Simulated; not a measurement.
**Cs2RbAg2Te4 (element-swapped structure): how the settings move a single-point run**

Aim: see which settings change the result for Cs2RbAg2Te4 (element-swapped structure), by how much, and at what cost.

Method: reference: DFT PBE, plane waves, PAW, scalar-relativistic, no spin polarisation.

## (1) The system as given

The structure is orthorhombic, space group C222 (No. 21). Conventional cell: a = 6.692 Å, b = 15.593 Å, c = 6.703 Å, α = 90.00°, β = 90.00°, γ = 90.00°. Around Rb (site symmetry 222) lie 4 Te at 2.83 Å. Te (site symmetry 1) is surrounded by 1 Rb at 2.83 Å and 2 Ag at 2.89 to 2.90 Å and 4 Cs at 3.99 to 4.07 Å. Around Ag (site symmetry 222) lie 4 Te at 2.90 Å. Ag (site symmetry 222) has 4 Te at 2.89 Å as nearest neighbours. Cs (site symmetry 2) is surrounded by 8 Te at 3.99 to 4.07 Å.

Structure file:

```cif
data_structure
_symmetry_space_group_name_H-M 'C222'
_symmetry_Int_Tables_number 21
_cell_length_a 6.6923
_cell_length_b 15.5934
_cell_length_c 6.7026
_cell_angle_alpha 90.000
_cell_angle_beta 90.000
_cell_angle_gamma 90.000
_cell_volume 699.45
loop_
_atom_site_label
_atom_site_type_symbol
_atom_site_symmetry_multiplicity
_atom_site_Wyckoff_symbol
_atom_site_fract_x
_atom_site_fract_y
_atom_site_fract_z
_atom_site_occupancy
Rb1 Rb 2 a 0.00000 0.00000 0.00000 1
Te1 Te 8 l 0.74239 0.39379 0.75902 1
Ag1 Ag 2 d 0.00000 0.00000 0.50000 1
Ag2 Ag 2 b 0.50000 0.00000 0.00000 1
Cs1 Cs 4 k 0.25000 0.25000 0.73970 1
```

## (2) Reference

File input.yaml:

```yaml
crystal:
  lattice:
    - [6.692289, 0.0, 0.0]
    - [3.346144, -7.796702, 0.0]
    - [0.0, 0.0, -6.702572]
  atoms:
    - { symbol: Rb, position: [0.0, 0.0, 0.0] }
    - { symbol: Te, position: [0.13618, 0.21242, 0.24098] }
    - { symbol: Te, position: [0.86382, 0.78758, 0.24098] }
    - { symbol: Te, position: [0.3486, 0.78758, 0.75902] }
    - { symbol: Te, position: [0.6514, 0.21242, 0.75902] }
    - { symbol: Ag, position: [0.0, 0.0, 0.5] }
    - { symbol: Ag, position: [0.5, 0.0, 0.0] }
    - { symbol: Cs, position: [0.5, 0.5, 0.2603] }
    - { symbol: Cs, position: [0.0, 0.5, 0.7397] }
  symmetry: { tolerance: 0.0003 }
kpoints:
  mp_grid: { grid: [3, 3, 3], shift: [0, 0, 0] }
magnetization:
  spin_polarized: false
scf:
  occupations: { method: fermi_dirac }
hamiltonian:
  pseudopotentials: { kind: paw }
  xc: pbe
basis:
  ecutwfc: 420
output:
  forces: true
  stress: true
  eigenvalues: true
```

Run with:

```
dft run input.yaml --threads 1 --pin off --max-ram 2560MiB --backend cpu --events-out ev --progress --plain --runs-dir out
```

Output, cut to the lines that bear on the results:

```text
Warning: RAYON_NUM_THREADS=1 ignored (pool sized by the plan → 1); use --threads N
[...]
Pseudopotentials: kind: paw
Pseudopotential: Rb, paw, valence charge 9, recommended cutoff 420 eV (normal), Rb.paw
Pseudopotential: Te, paw, valence charge 16, recommended cutoff 420 eV (normal), Te.paw
Pseudopotential: Ag, paw, valence charge 19, recommended cutoff 420 eV (normal), Ag.paw
Pseudopotential: Cs, paw, valence charge 9, recommended cutoff 420 eV (normal), Cs.paw
Functional definition: PBE
[...]
Crystal: 9 atoms, lattice volume = 349.725 Å³
Basis set: ecut = 420 eV, 6791 PW (Γ), exchange–correlation on 90×120×90 points (8 copies of the dense FFT grid, shifted against one another)
Bands: 78, of which v1, the nominal top of the filled ones, is band 65 counted from 1 (64 counted from 0)
Symmetry: 4 space group operations
Space group: C222 (ITA 21), of the structure as read, at distance tolerance 2.1e-3 Å
k-points: 8 of 27 (time reversal used)
[...]
SCF iter   1: F=—  HF=-57710.538063 eV  |F-HF|=—  |Δ(HF+E_count)|=         —  Δρ=2.26e-3  dr2=2.44e-2  ethr=1.77e-3  ⟨swp⟩=7.4  Hψ=2533  notcnv=0  defer=26
[...]
SCF iter   9: F=-57710.538733 eV  HF=-57710.538733 eV  |F-HF|=3.13e-8  |Δ(HF+E_count)|=   3.49e-8  Δρ=2.82e-6  dr2=4.18e-8  ethr=7.75e-11  ⟨swp⟩=14.1  Hψ=3169  notcnv=0
[...]
SCF converged after 9 iterations
Free energy (F): -57710.538733 eV
[...]
E sigma→0 (E₀):  -57710.328036 eV
Entropy (-TS):   -0.421393 eV (-46.821 meV/atom)
Fermi energy:    5.899489 eV
[...]
--- Forces (eV/Å), atoms counted from 1 ---
  atom   1  Rb     0.00000000     0.00000000     0.00000000
  atom   2  Te     1.55194522    -1.28327997    -1.57303205
  atom   3  Te    -1.55194522     1.28327997    -1.57303205
  atom   4  Te     1.55194530     1.28327987     1.57303205
  atom   5  Te    -1.55194530    -1.28327987     1.57303205
  atom   6  Ag     0.00000000     0.00000000     0.00000000
  atom   7  Ag     0.00000000     0.00000000     0.00000000
  atom   8  Cs    -0.00000000     0.00000000    -0.01135842
[...]
--- Stress (GPa, compression-positive) ---
        4.382003      -0.000000       0.000000
       -0.000000       3.179358       0.000000
        0.000000       0.000000       4.327863
  P = ⅓ Tr σ = 3.9631 GPa (39.631 kbar)
--- Band table (eV; the first three rows and the last of 8) ---
[...]
```

It took 27 s on 1 thread of Arm Neoverse V1, shared host; peak memory 0.61 GiB.

## (3) Changed: hubbard.sites [{species: Ag, l: d, u_eff: 6.0}], hubbard.double_counting fll

Edit input.yaml of step 2 so:

```diff
@@ -25,2 +25,3 @@
   xc: pbe
+  hubbard: { sites: [{ species: Ag, l: d, u_eff: 6.0 }], double_counting: fll }
 basis:
@@ -31 +32,5 @@
   eigenvalues: true
+  write_density: true
+  write_potential: true
+  elf: true
+  volumetric_format: npy
```

Run with:

```
dft run input.yaml --threads 1 --pin off --max-ram 2560MiB --backend cpu --events-out ev --progress --plain --runs-dir out
```

Output, cut to the lines that bear on the results:

```text
Warning: RAYON_NUM_THREADS=1 ignored (pool sized by the plan → 1); use --threads N
Rb: projections on atomic orbitals take those of the free atom [Ar 3d10] 4s2 4p6 5s1, of charge +0.00 (hamiltonian.pseudopotentials.projection_atoms); the dataset's partial waves leave at most 2.5e-6 of an orbital's norm unspanned inside its sphere
Te: projections on atomic orbitals take those of the free atom [Kr] 4d10 5s2 5p4, of charge +0.00 (hamiltonian.pseudopotentials.projection_atoms); the dataset's partial waves leave at most 7.8e-6 of an orbital's norm unspanned inside its sphere
Ag: projections on atomic orbitals take those of the free atom [Ar 3d10] 4s2 4p6 4d10 5s1, of charge +0.00 (hamiltonian.pseudopotentials.projection_atoms); the dataset's partial waves leave at most 1.2e-5 of an orbital's norm unspanned inside its sphere
[...]
SCF converged after 14 iterations
Free energy (F): -57709.910461 eV
[...]
E sigma→0 (E₀):  -57709.691767 eV
Entropy (-TS):   -0.437387 eV (-48.599 meV/atom)
Fermi energy:    5.780907 eV
[...]
--- Forces (eV/Å), atoms counted from 1 ---
  atom   1  Rb    -0.00000000     0.00000000     0.00000000
  atom   2  Te     1.49107781    -1.42799652    -1.51913211
  atom   3  Te    -1.49107781     1.42799652    -1.51913211
  atom   4  Te     1.49107790     1.42799642     1.51913211
  atom   5  Te    -1.49107790    -1.42799642     1.51913211
  atom   6  Ag    -0.00000000     0.00000000     0.00000000
  atom   7  Ag     0.00000000     0.00000000     0.00000000
  atom   8  Cs     0.00000000     0.00000000    -0.00343834
[...]
--- Stress (GPa, compression-positive) ---
        4.833332      -0.000000       0.000000
       -0.000000       3.589229       0.000000
        0.000000       0.000000       4.786198
  P = ⅓ Tr σ = 4.4029 GPa (44.029 kbar)
--- Band table (eV; the first three rows and the last of 8) ---
[...]
Occupation matrices written to <dir>
```

Wall time 54 s (1 thread of Arm Neoverse V1, shared host); peak memory 0.71 GiB.

Changing the Hubbard U moves the energy by +69.8 meV/atom, and the pressure goes from 4.0 to 4.4 GPa. The U term adds an energy of its own, so the shift says nothing about which run is better.

## (4) Changing settings: xc_grid 4

Edit input.yaml of step 2 so:

```diff
@@ -27,2 +27,3 @@
   ecutwfc: 420
+  xc_grid: 4
 output:
```

Run with:

```
dft run input.yaml --threads 1 --pin off --max-ram 2560MiB --backend cpu --events-out ev --progress --plain --runs-dir out
```

Output, cut to the lines that bear on the results:

```text
Warning: RAYON_NUM_THREADS=1 ignored (pool sized by the plan → 1); use --threads N
[...]
[... 6 set-up lines as earlier in the session ...]
[...]
Crystal: 9 atoms, lattice volume = 349.725 Å³
Basis set: ecut = 420 eV, 6791 PW (Γ), exchange–correlation on 180×240×180 points (64 copies of the dense FFT grid, shifted against one another)
Bands: 78, of which v1, the nominal top of the filled ones, is band 65 counted from 1 (64 counted from 0)
[... 1 set-up line as earlier in the session ...]
[...]
SCF converged after 9 iterations
Free energy (F): -57710.538735 eV
[...]
E sigma→0 (E₀):  -57710.328038 eV
Entropy (-TS):   -0.421393 eV (-46.821 meV/atom)
Fermi energy:    5.899489 eV
[...]
--- Forces (eV/Å), atoms counted from 1 ---
  atom   1  Rb     0.00000000     0.00000000     0.00000000
  atom   2  Te     1.55194479    -1.28327943    -1.57303306
  atom   3  Te    -1.55194479     1.28327943    -1.57303306
  atom   4  Te     1.55194487     1.28327933     1.57303306
  atom   5  Te    -1.55194487    -1.28327933     1.57303306
  atom   6  Ag     0.00000000     0.00000000     0.00000000
  atom   7  Ag    -0.00000000     0.00000000     0.00000000
  atom   8  Cs     0.00000000     0.00000000    -0.01135784
[...]
--- Stress (GPa, compression-positive) ---
        4.382003      -0.000000       0.000000
       -0.000000       3.179358       0.000000
        0.000000       0.000000       4.327863
  P = ⅓ Tr σ = 3.9631 GPa (39.631 kbar)
--- Band table (eV; the first three rows and the last of 8) ---
[...]
```

Wall time 30 s (1 thread of Arm Neoverse V1, shared host); peak memory 0.82 GiB.

Changing the numerical grids hardly moves the energy: 0.0 meV/atom.

## (5) Variant: dr2_threshold 1.0e-06

Edit input.yaml of step 2 so:

```diff
@@ -22,2 +22,3 @@
   occupations: { method: fermi_dirac }
+  convergence: { dr2_threshold: 1.0e-06 }
 hamiltonian:
```

Run with:

```
dft run input.yaml --threads 1 --pin off --max-ram 2560MiB --backend cpu --events-out ev --progress --plain --runs-dir out
```

Output, cut to the lines that bear on the results:

```text
Warning: scf.convergence.dr2_threshold = 1e-6 eV is looser than this run's default, which is 1e-7 eV or tighter. The error in the forces grows as the threshold's square root, so leave the key out unless less accurate forces are enough
Warning: output.stress: scf.convergence.dr2_threshold = 1e-6 eV is looser than the 9e-10 eV advised for a printed stress (1e-10 eV for each atom of the cell: 9). What an SCF threshold leaves in a stress goes as its square root, and in the free energy as the threshold itself, and one [...]
Warning: RAYON_NUM_THREADS=1 ignored (pool sized by the plan → 1); use --threads N
[...]
[... 6 set-up lines as earlier in the session ...]
[...]
Crystal: 9 atoms, lattice volume = 349.725 Å³
[...]
k-points: 8 of 27 (time reversal used)
[...]
SCF iter   1: F=—  HF=-57710.538063 eV  |F-HF|=—  |Δ(HF+E_count)|=         —  Δρ=2.26e-3  dr2=2.44e-2  ethr=1.77e-3  ⟨swp⟩=7.4  Hψ=2533  notcnv=0  defer=26
[...]
SCF iter   8: F=-57710.538733 eV  HF=-57710.538733 eV  |F-HF|=1.48e-7  |Δ(HF+E_count)|=   2.21e-8  Δρ=5.43e-6  dr2=1.94e-7  ethr=7.75e-10  ⟨swp⟩=14.1  Hψ=3208  notcnv=0
[...]
SCF converged after 8 iterations
Free energy (F): -57710.538733 eV
[...]
E sigma→0 (E₀):  -57710.328034 eV
Entropy (-TS):   -0.421397 eV (-46.822 meV/atom)
Fermi energy:    5.899483 eV
[...]
--- Forces (eV/Å), atoms counted from 1 ---
  atom   1  Rb     0.00000000     0.00000000     0.00000000
  atom   2  Te     1.55199656    -1.28338747    -1.57312695
  atom   3  Te    -1.55199656     1.28338747    -1.57312695
  atom   4  Te     1.55199665     1.28338738     1.57312695
  atom   5  Te    -1.55199665    -1.28338738     1.57312695
  atom   6  Ag     0.00000000     0.00000000     0.00000000
  atom   7  Ag     0.00000000     0.00000000     0.00000000
  atom   8  Cs     0.00000000     0.00000000    -0.01132489
[...]
--- Stress (GPa, compression-positive) ---
        4.382038      -0.000000       0.000000
       -0.000000       3.179405       0.000000
        0.000000       0.000000       4.327898
  P = ⅓ Tr σ = 3.9631 GPa (39.631 kbar)
--- Band table (eV; the first three rows and the last of 8) ---
[...]
```

Run time: 29 s. Hardware: 1 thread of Arm Neoverse V1, shared host; peak memory 0.62 GiB.

Same state: the changed convergence setting leaves the energy within 0.5 meV/atom. Cost: 8 SCF cycles against 9.

## (6) Changing settings: eigensolver.kind davidson, basis.precision f64

Edit input.yaml of step 2 so:

```diff
@@ -22,2 +22,3 @@
   occupations: { method: fermi_dirac }
+  eigensolver: { kind: davidson }
 hamiltonian:
@@ -27,2 +28,3 @@
   ecutwfc: 420
+  precision: f64
 output:
```

Run with:

```
dft run input.yaml --threads 1 --pin off --max-ram 2560MiB --backend cpu --events-out ev --progress --plain --runs-dir out
```

Output, cut to the lines that bear on the results:

```text
Warning: RAYON_NUM_THREADS=1 ignored (pool sized by the plan → 1); use --threads N
[...]
[... 6 set-up lines as earlier in the session ...]
[...]
Crystal: 9 atoms, lattice volume = 349.725 Å³
Basis set: ecut = 420 eV, 6791 PW (Γ), exchange–correlation on 90×120×90 points (8 copies of the dense FFT grid, shifted against one another)
Bands: 78, of which v1, the nominal top of the filled ones, is band 65 counted from 1 (64 counted from 0)
[... 2 set-up lines as earlier in the session ...]
[...]
SCF converged after 9 iterations
Free energy (F): -57710.538733 eV
[...]
E sigma→0 (E₀):  -57710.328036 eV
Entropy (-TS):   -0.421394 eV (-46.822 meV/atom)
Fermi energy:    5.899490 eV
[...]
--- Forces (eV/Å), atoms counted from 1 ---
  atom   1  Rb     0.00000000     0.00000000     0.00000000
  atom   2  Te     1.55194711    -1.28329017    -1.57302410
  atom   3  Te    -1.55194711     1.28329017    -1.57302410
  atom   4  Te     1.55194719     1.28329007     1.57302410
  atom   5  Te    -1.55194719    -1.28329007     1.57302410
  atom   6  Ag     0.00000000     0.00000000     0.00000000
  atom   7  Ag     0.00000000     0.00000000     0.00000000
  atom   8  Cs     0.00000000     0.00000000    -0.01135558
[...]
--- Stress (GPa, compression-positive) ---
        4.382008      -0.000000       0.000000
       -0.000000       3.179338       0.000000
        0.000000       0.000000       4.327866
  P = ⅓ Tr σ = 3.9631 GPa (39.631 kbar)
--- Band table (eV; the first three rows and the last of 8) ---
[...]
```

Run time: 58 s. Hardware: 1 thread of Arm Neoverse V1, shared host; peak memory 0.56 GiB.

Energy and cycle count are those of the reference, so the change (solver and arithmetic precision) left the result and the number of cycles as they were. Cost: 58 s against 27 s.

## (7) Side by side

| run | ending | energy change | pressure (GPa) | gap (eV) | force (eV/Å) | cycles | time |
| --- | --- | --- | --- | --- | --- | --- | --- |
| reference | converged | 0 | 4.0 | 0.00 | 2.56 | 9 | 27 s |
| 1: hubbard.sites [{species: Ag, l: d, u_eff: 6.0}], hubbard.double_counting fll | converged | +69.8 meV/atom (U changed: no physical gain or loss) | 4.4 | 0.00 | 2.56 | 14 | 54 s |
| 2: xc_grid 4 | converged | 0.0 meV/atom | 4.0 | 0.00 | 2.56 | 9 | 30 s |
| 3: dr2_threshold 1.0e-06 | converged | 0.0 meV/atom | 4.0 | 0.00 | 2.56 | 8 | 29 s |
| 4: eigensolver.kind davidson, basis.precision f64 | converged | 0.0 meV/atom | 4.0 | 0.00 | 2.56 | 9 | 58 s |

Times don't compare one to one where runs were asked for different outputs or read a saved state (see the inputs); cycles may leave out searches for a lower state.

Residual by cycle in the longest SCF loop of each run; runs are numbered as in the table. The quantity is the density residual dr2, in eV.

| cycle | reference | run 1 | run 2 | run 3 | run 4 |
| --- | --- | --- | --- | --- | --- |
| 1 | 0.0244 | 11.6 | 0.0244 | 0.0244 | 0.0247 |
| 2 | 0.00728 | 1.7 | 0.0073 | 0.00728 | 0.00541 |
| 3 | 0.00112 | 0.847 | 0.00112 | 0.00112 | 9.4e-4 |
| 5 | 5.4e-5 | 0.0503 | 5.4e-5 | 5.3e-5 | 2.4e-5 |
| 6 | 1.0e-5 | 0.00987 | 1.0e-5 | 1.0e-5 | 3.8e-6 |
| 7 | 1.0e-6 | 0.00318 | 1.0e-6 | 1.0e-6 | 5.2e-7 |
| 8 | 2.0e-7 | 0.001 | 2.0e-7 | 1.9e-7 | 1.7e-7 |
| 9 | 4.2e-8 | 2.5e-4 | 4.2e-8 | - | 2.6e-8 |
| 10 | - | 6.6e-5 | - | - | - |
| 12 | - | 3.1e-6 | - | - | - |
| 13 | - | 4.6e-7 | - | - | - |
| 14 | - | 9.1e-8 | - | - | - |

Of the converged runs whose energies compare with the reference's, none moves it noticeably. A changed U is a change of model: its shifts are not errors of convergence.

Caveats on the reference run: it is run without spin, though an odd electron count or open d shells could carry moments; its mesh is coarse for a cell with so small a gap or none; the cell is far from equilibrium (4 GPa, forces up to 2.6 eV/Å), so its values aren't those of the relaxed material; the structure is made up and not relaxed.
